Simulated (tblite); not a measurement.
# C2H7BGeO (SMILES BO[C](=C)[GeH3]) at GFN2-xTB (ALPB ethylacetate)

What is the adiabatic singlet–triplet gap of C2H7BGeO at GFN2-xTB (ALPB ethylacetate)? The job is set up through a Python script.

Program for the calculation: tblite 0.8.0.

7 further runs of the same task are left out: 7 set aside as unsound or not needed.

## Step 1: Starting point

C2H7BGeO has 12 atoms, charge 0, and is taken as a singlet. SMILES: `BO[C](=C)[GeH3]`. Geometry: a rough force-field guess. This is one conformer, not always the lowest. The run starts from this shape.

Bond lengths: B1–O2 1.450 Å, O2–C3 1.380 Å, C3–C4 1.333 Å, C3–Ge5 1.964 Å, B1–H6 1.257 Å, B1–H7 1.174 Å, C4–H8 1.104 Å, C4–H9 1.040 Å, Ge5–H10 1.553 Å, Ge5–H11 1.523 Å, Ge5–H12 1.554 Å. Some angles: B1–O2–C3 123.2°, O2–C3–C4 121.2°, O2–C3–Ge5 123.4°, C4–C3–Ge5 115.2°, O2–B1–H6 118.3°, O2–B1–H7 126.3°, C3–C4–H8 116.3°, C3–C4–H9 127.3°, C3–Ge5–H10 108.2°, C3–Ge5–H11 107.5°.

## Step 2: A structure relaxation at GFN2-xTB (ALPB ethylacetate)

The input, molecule.xyz:

```xyz
12

B     -1.085500     1.788000    -0.489300
O     -1.039900     0.814100     0.584600
C     -0.203200    -0.283700     0.574800
C     -0.121200    -1.098400     1.627300
Ge     1.061800    -0.666300    -0.877700
H     -1.902900     2.738900    -0.397300
H     -0.434500     1.775500    -1.465700
H     -0.833400    -0.909400     2.449200
H      0.460100    -1.955500     1.717000
H      2.035200     0.536900    -1.003500
H      0.250000    -0.859800    -2.151300
H      1.890500    -1.935400    -0.534200
```

The input, run.py:

```python
# GFN2-xTB geometry optimisation
import json
import numpy as np
from tblite.interface import Calculator
from tblite.interface import symbols_to_numbers
from scipy.optimize import minimize

symbols = list(map(str, np.loadtxt("molecule.xyz", skiprows=2, usecols=0, dtype=str, ndmin=1)))
numbers = np.array(symbols_to_numbers(symbols))
positions = np.loadtxt("molecule.xyz", skiprows=2, usecols=(1, 2, 3), ndmin=2) / 0.5291772

tb = Calculator("GFN2-xTB", numbers, positions, charge=0, uhf=0)
tb.set("verbosity", 0)
tb.set("mixer-damping", 0.2)
tb.add("spin-polarization", 1.0)
tb.add("alpb-solvation", "ethylacetate")
last, frames, energies, grads = [None], [], [], []

def fun(x):
    tb.update(x.reshape(-1, 3))
    last[0] = tb.singlepoint(last[0])
    return float(last[0].get('energy')), last[0].get('gradient').ravel()

def show(x):
    e, g = fun(x)
    frames.append(x.reshape(-1, 3).tolist())
    energies.append(e)
    grads.append(g.reshape(-1, 3).tolist())
    print(f"{len(energies) - 1:4d} {e:16.9f} {np.abs(g).max():12.3e} {np.linalg.norm(g):12.3e}")

print("step      energy/Eh       max grad     grad norm")
show(positions.ravel())
opt = minimize(fun, positions.ravel(), jac=True, method="CG", callback=show, options={"gtol": 0.0003, "maxiter": 500})
print("converged:", opt.success, "-", opt.message)
fun(opt.x)
sp = last[0]
final = opt.x.reshape(-1, 3)
print("final geometry (angstrom)")
for s, p in zip(symbols, final * 0.529177210903):
    print(f"{s:<2} {p[0]:12.6f} {p[1]:12.6f} {p[2]:12.6f}")
print(f"total energy: {sp.get('energy') * 27.211386:.8f} eV")
eps = np.atleast_2d(sp.get("orbital-energies")) * 27.211386
occ = np.atleast_2d(sp.get("orbital-occupations"))
filled = occ.sum(axis=0) if eps.shape[0] == 1 else occ[0]
homo = np.nonzero(filled > 0.5)[0].max()
print("  MO   occupation   energy/eV")
for i in range(max(0, homo - 4), min(eps.shape[1], homo + 5)):
    print(f"{i + 1:4d} {filled[i]:10.4f} {eps[0, i]:12.4f}")
mu = sp.get("dipole") * 2.541746
print(f"Dipole moment: {np.linalg.norm(mu):.4f} D, components " + " ".join(f"{c:.4f}" for c in mu))
q = sp.get("charges")
print("Charges:", " ".join(f"{s}{i + 1}={c:+.4f}" for i, (s, c) in enumerate(zip(symbols, q))))
out = {k: np.asarray(sp.get(k)).tolist() for k in ("energy", "gradient", "charges", "dipole", "orbital-energies", "orbital-occupations")}
out.update(symbols=symbols, positions=(positions * 0.529177210903).tolist(), final=final.tolist(), frames=frames, step_energies=energies, grads=grads, success=bool(opt.success))
json.dump(out, open("results.json", "w"))
```

Started as:

```
$ python run.py
```

The program printed:

```text
step      energy/Eh       max grad     grad norm
   0    -15.061386295    4.567e-02    1.047e-01
   1    -15.072283919    2.082e-02    5.662e-02
   2    -15.075778298    2.539e-02    4.915e-02
   3    -15.078143906    1.393e-02    3.178e-02
   4    -15.079519439    1.165e-02    2.558e-02
   5    -15.080391256    9.451e-03    2.193e-02
   6    -15.080936605    6.252e-03    1.515e-02
   7    -15.081258375    6.825e-03    1.488e-02
   8    -15.081484511    4.021e-03    8.769e-03
   9    -15.081560846    2.573e-03    7.175e-03
  10    -15.081693429    4.838e-03    1.035e-02
  11    -15.081869091    3.429e-03    8.536e-03
  12    -15.081961356    2.170e-03    5.721e-03
  13    -15.081990578    1.107e-03    3.173e-03
  14    -15.082002469    1.016e-03    2.148e-03
  15    -15.082008039    8.593e-04    2.010e-03
  16    -15.082013960    1.010e-03    1.836e-03
  17    -15.082017988    6.592e-04    1.530e-03
  18    -15.082022208    1.185e-03    1.882e-03
  19    -15.082029854    8.464e-04    2.260e-03
  20    -15.082038480    9.093e-04    2.007e-03
  21    -15.082043474    9.446e-04    1.679e-03
  22    -15.082048077    7.460e-04    1.528e-03
  23    -15.082051071    7.308e-04    1.372e-03
  24    -15.082053166    3.959e-04    8.769e-04
  25    -15.082053954    2.599e-04    6.901e-04
converged: True - Optimization terminated successfully.
final geometry (angstrom)
B     -1.100653     1.742430    -0.422153
O     -1.019216     0.838148     0.539267
C     -0.172649    -0.238131     0.564401
C     -0.212715    -1.034554     1.629643
Ge     1.077481    -0.627159    -0.913908
H     -1.892036     2.591765    -0.252668
H     -0.425387     1.704091    -1.393769
H     -0.884976    -0.847436     2.452354
H      0.430825    -1.893188     1.698150
H      2.087704     0.455740    -1.125697
H      0.381108    -0.874078    -2.215197
H      1.807514    -1.872728    -0.526524
total energy: -410.40359183 eV
  MO   occupation   energy/eV
  10     1.0000     -12.1883
  11     1.0000     -12.0696
  12     1.0000     -11.8933
  13     1.0000     -11.1813
  14     1.0000     -11.0934
  15     0.0000      -6.6885
  16     0.0000      -5.1675
  17     0.0000      -3.5587
  18     0.0000      -2.9163
Dipole moment: 1.1695 D, components 0.4772 -0.9613 0.4647
Charges: B1=+0.3301 O2=-0.2818 C3=+0.0806 C4=-0.1068 Ge5=+0.0822 H6=-0.1013 H7=-0.1102 H8=+0.0594 H9=+0.0681 H10=-0.0050 H11=-0.0048 H12=-0.0104
```

Run time: 0.85 s. Hardware: 1 thread of Arm Neoverse V1, shared host.

The path in brief:

```
step  energy from the first frame kept (eV)  largest force (eV/Å)
   0                                 0.0000                2.8753
   2                                -0.3916                1.4649
   4                                -0.4934                0.6829
   6                                -0.5320                0.3965
   8                                -0.5469                0.2771
  10                                -0.5526                0.2999
  12                                -0.5599                0.1435
  14                                -0.5610                0.0685
  16                                -0.5613                0.0597
  18                                -0.5615                0.0732
  20                                -0.5620                0.0586
  22                                -0.5622                0.0525
  24                                -0.5624                0.0278
  25                                -0.5624                0.0169
```

After the run. Bond lengths: B1–O2 1.322 Å, O2–C3 1.370 Å, C3–C4 1.331 Å, C3–Ge5 1.975 Å, B1–H6 1.173 Å, B1–H7 1.184 Å, C4–H8 1.079 Å, C4–H9 1.075 Å, Ge5–H10 1.496 Å, Ge5–H11 1.496 Å, Ge5–H12 1.495 Å. Some angles: B1–O2–C3 126.1°, O2–C3–C4 117.8°, O2–C3–Ge5 122.2°, C4–C3–Ge5 120.0°, O2–B1–H6 115.6°, O2–B1–H7 122.6°, C3–C4–H8 121.7°, C3–C4–H9 120.7°, C3–Ge5–H10 113.0°, C3–Ge5–H11 112.9°.

## Step 3: The triplet

The input, geom.xyz:

```xyz
12

B     -1.085500     1.788000    -0.489300
O     -1.039900     0.814100     0.584600
C     -0.203200    -0.283700     0.574800
C     -0.121200    -1.098400     1.627300
Ge     1.061800    -0.666300    -0.877700
H     -1.902900     2.738900    -0.397300
H     -0.434500     1.775500    -1.465700
H     -0.833400    -0.909400     2.449200
H      0.460100    -1.955500     1.717000
H      2.035200     0.536900    -1.003500
H      0.250000    -0.859800    -2.151300
H      1.890500    -1.935400    -0.534200
```

The input, job.py:

```python
import json
import numpy as np
from tblite.interface import Calculator
from tblite.interface import symbols_to_numbers
from scipy.optimize import minimize

symbols = list(map(str, np.loadtxt("geom.xyz", skiprows=2, usecols=0, dtype=str, ndmin=1)))
numbers = np.array(symbols_to_numbers(symbols))
positions = np.loadtxt("geom.xyz", skiprows=2, usecols=(1, 2, 3), ndmin=2) / 0.52917721

xtb = Calculator("GFN2-xTB", numbers, positions, charge=0, uhf=2)
xtb.set("verbosity", 0)
xtb.set("mixer-damping", 0.2)
xtb.add("spin-polarization", 1.0)
xtb.add("alpb-solvation", "ethylacetate")
last, frames, energies, grads = [None], [], [], []

def fun(x):
    xtb.update(x.reshape(-1, 3))
    last[0] = xtb.singlepoint(last[0])
    return float(last[0].get('energy')), last[0].get('gradient').ravel()

def show(x):
    e, g = fun(x)
    frames.append(x.reshape(-1, 3).tolist())
    energies.append(e)
    grads.append(g.reshape(-1, 3).tolist())
    print(f"{len(energies) - 1:4d} {e:16.9f} {np.abs(g).max():12.3e} {np.linalg.norm(g):12.3e}")

print("step      energy/Eh       max grad     grad norm")
show(positions.ravel())
opt = minimize(fun, positions.ravel(), jac=True, method="CG", callback=show, options={"gtol": 0.0003, "maxiter": 500})
print("converged:", opt.success, "-", opt.message)
fun(opt.x)
result = last[0]
final = opt.x.reshape(-1, 3)
print("final geometry (angstrom)")
for s, p in zip(symbols, final * 0.529177210903):
    print(f"{s:<2} {p[0]:12.6f} {p[1]:12.6f} {p[2]:12.6f}")
print(f"Total energy: {result.get('energy') * 2625.4996:.8f} kJ/mol")
eps = np.atleast_2d(result.get("orbital-energies")) * 27.211386
occ = np.atleast_2d(result.get("orbital-occupations"))
filled = occ.sum(axis=0) if eps.shape[0] == 1 else occ[0]
homo = np.nonzero(filled > 0.5)[0].max()
print(f"HOMO {eps[0, homo]:.4f} eV")
if homo + 1 < eps.shape[1]:
    print(f"LUMO {eps[0, homo + 1]:.4f} eV, gap {eps[0, homo + 1] - eps[0, homo]:.4f} eV")
mu = result.get("dipole") * 2.541746
print(f"|mu|: {np.linalg.norm(mu):.4f} D, components " + " ".join(f"{c:.4f}" for c in mu))
q = result.get("charges")
print("Charges:", " ".join(f"{s}{i + 1}={c:+.4f}" for i, (s, c) in enumerate(zip(symbols, q))))
out = {k: np.asarray(result.get(k)).tolist() for k in ("energy", "gradient", "charges", "dipole", "orbital-energies", "orbital-occupations")}
out.update(symbols=symbols, positions=(positions * 0.529177210903).tolist(), final=final.tolist(), frames=frames, step_energies=energies, grads=grads, success=bool(opt.success))
json.dump(out, open("results.json", "w"))
```

Started as:

```
$ python job.py
```

The program printed:

```text
step      energy/Eh       max grad     grad norm
   0    -14.914902498    1.238e-01    2.158e-01
   1    -14.942235185    2.806e-02    7.161e-02
   2    -14.950391547    1.836e-02    4.460e-02
   3    -14.952545555    1.262e-02    3.014e-02
   4    -14.954259521    1.333e-02    2.762e-02
   5    -14.955594829    1.282e-02    2.400e-02
   6    -14.956271051    5.425e-03    1.431e-02
   7    -14.956732888    5.529e-03    1.339e-02
   8    -14.957037390    4.811e-03    1.009e-02
   9    -14.957167385    3.688e-03    8.509e-03
  10    -14.957584343    6.564e-03    1.215e-02
  11    -14.957732339    2.159e-03    6.038e-03
  12    -14.957792099    1.625e-03    4.658e-03
  13    -14.957832812    2.127e-03    4.760e-03
  14    -14.957892302    2.667e-03    5.462e-03
  15    -14.957948027    1.795e-03    4.376e-03
  16    -14.957995523    1.580e-03    4.979e-03
  17    -14.958060409    2.517e-03    6.158e-03
  18    -14.958137723    1.833e-03    5.179e-03
  19    -14.958186351    1.930e-03    5.560e-03
  20    -14.958285346    2.811e-03    6.023e-03
  21    -14.958417506    3.542e-03    8.390e-03
  22    -14.958938969    9.887e-03    2.012e-02
  23    -14.959380179    1.233e-02    2.703e-02
  24    -14.960080112    1.715e-02    2.825e-02
  25    -14.961672984    1.364e-02    2.697e-02
  26    -14.963739342    1.246e-02    2.714e-02
  27    -14.965965105    9.430e-03    2.291e-02
  28    -14.967988385    9.632e-03    2.463e-02
  29    -14.969873879    1.374e-02    2.323e-02
  30    -14.971034284    1.152e-02    2.634e-02
  31    -14.972159012    7.527e-03    1.994e-02
  32    -14.973221815    9.077e-03    2.021e-02
  33    -14.974343894    1.332e-02    2.295e-02
  34    -14.975168637    7.334e-03    1.638e-02
  35    -14.975562523    6.757e-03    1.413e-02
  36    -14.975980501    4.674e-03    1.302e-02
  37    -14.976312152    3.854e-03    9.839e-03
  38    -14.976477642    4.516e-03    1.045e-02
  39    -14.976790265    4.587e-03    1.131e-02
  40    -14.977170134    4.317e-03    9.902e-03
  41    -14.977311759    3.870e-03    8.986e-03
  42    -14.977538575    3.606e-03    1.084e-02
  43    -14.977755893    4.377e-03    1.036e-02
  44    -14.977948663    3.932e-03    9.849e-03
  45    -14.978122850    4.544e-03    9.552e-03
  46    -14.978239447    2.695e-03    7.501e-03
  47    -14.978386929    2.894e-03    7.940e-03
  48    -14.978484966    3.363e-03    6.874e-03
  49    -14.978559666    2.490e-03    5.481e-03
  50    -14.978611126    2.269e-03    5.198e-03
  51    -14.978646824    1.514e-03    3.880e-03
  52    -14.978673253    1.401e-03    3.017e-03
  53    -14.978685316    9.824e-04    2.600e-03
  54    -14.978698862    1.053e-03    2.523e-03
  55    -14.978712118    1.483e-03    2.797e-03
  56    -14.978722869    8.518e-04    2.030e-03
  57    -14.978730969    9.174e-04    1.979e-03
  58    -14.978737116    7.515e-04    1.939e-03
  59    -14.978746174    9.125e-04    1.976e-03
  60    -14.978752552    9.145e-04    2.005e-03
  61    -14.978760423    7.312e-04    1.808e-03
  62    -14.978766997    9.117e-04    1.787e-03
  63    -14.978770751    6.021e-04    1.110e-03
  64    -14.978773069    4.520e-04    1.045e-03
  65    -14.978774711    3.633e-04    9.841e-04
  66    -14.978777034    4.330e-04    9.381e-04
  67    -14.978778315    3.389e-04    7.904e-04
  68    -14.978779178    2.213e-04    5.290e-04
converged: True - Optimization terminated successfully.
final geometry (angstrom)
B     -1.019110     1.849721    -0.375028
O     -0.922366     0.910980     0.564799
C     -0.159291    -0.202465     0.535847
C     -0.193225    -1.083775     1.677916
Ge     0.993573    -0.682258    -0.978079
H     -1.756742     2.728115    -0.132833
H     -0.400792     1.797969    -1.383398
H     -0.907432    -1.887423     1.739885
H      0.493596    -0.958350     2.498033
H      2.077142     0.324606    -1.235502
H      0.236666    -0.869906    -2.261256
H      1.634982    -1.982313    -0.616485
Total energy: -39326.77874023 kJ/mol
HOMO -9.0127 eV
LUMO -5.4914 eV, gap 3.5213 eV
|mu|: 1.5227 D, components 0.5150 -1.2824 0.6393
Charges: B1=+0.3129 O2=-0.2619 C3=+0.0676 C4=-0.1147 Ge5=+0.0862 H6=-0.1031 H7=-0.1158 H8=+0.0750 H9=+0.0749 H10=-0.0031 H11=-0.0035 H12=-0.0145
```

Wall time 1.3 s (1 thread of Arm Neoverse V1, shared host).

Steps, from the record of the run:

```
step  energy from the first frame kept (eV)  largest force (eV/Å)
   0                                 0.0000                7.7000
   3                                -1.0243                0.8478
   6                                -1.1257                0.3536
   9                                -1.1501                0.2104
  12                                -1.1671                0.1130
  15                                -1.1713                0.1333
  18                                -1.1765                0.1359
  21                                -1.1841                0.2323
  24                                -1.2293                1.0104
  27                                -1.3895                0.5570
  30                                -1.5274                0.6839
  33                                -1.6175                0.7420
  36                                -1.6620                0.3296
  39                                -1.6841                0.2626
  42                                -1.7044                0.2500
  45                                -1.7203                0.3473
  48                                -1.7302                0.2310
  51                                -1.7346                0.1256
  54                                -1.7360                0.0659
  57                                -1.7369                0.0568
  60                                -1.7374                0.0572
  63                                -1.7379                0.0369
  66                                -1.7381                0.0242
  68                                -1.7382                0.0135
```

After the run. Bond lengths: B1–O2 1.332 Å, O2–C3 1.350 Å, C3–C4 1.443 Å, C3–Ge5 1.962 Å, B1–H6 1.172 Å, B1–H7 1.184 Å, C4–H8 1.077 Å, C4–H9 1.077 Å, Ge5–H10 1.501 Å, Ge5–H11 1.502 Å, Ge5–H12 1.494 Å. Some angles: B1–O2–C3 127.4°, O2–C3–C4 118.3°, O2–C3–Ge5 123.4°, C4–C3–Ge5 118.4°, O2–B1–H6 115.3°, O2–B1–H7 122.2°, C3–C4–H8 121.1°, C3–C4–H9 121.1°, C3–Ge5–H10 113.1°, C3–Ge5–H11 113.2°.

## Step 4: Results

At GFN2-xTB (ALPB ethylacetate):

| quantity | value |
| --- | --- |
| singlet: total energy at the end | -15.08205 Eh |
| singlet: dipole moment | 1.17 D |
| singlet: HOMO energy | -11.09 eV |
| singlet: LUMO energy | -6.69 eV |
| singlet: HOMO–LUMO gap | 4.40 eV |
| triplet: total energy at the end | -14.97878 Eh |
| triplet: dipole moment | 1.52 D |
| triplet: HOMO energy (as the program lists it) | -9.01 eV |
| triplet: LUMO energy (as the program lists it) | -5.49 eV |
| adiabatic energy of the triplet above the singlet (no zero-point term) | 2.810 eV |

The adiabatic energy of the triplet above the singlet (no zero-point term) is 2.81 eV (271 kJ/mol). The optimisation (singlet) took 25 steps and changed the energy by -0.562 eV. The optimisation (triplet) took 68 steps and changed the energy by -1.738 eV. Mulliken charges (triplet) run from -0.26 on O2 to +0.31 on B1.
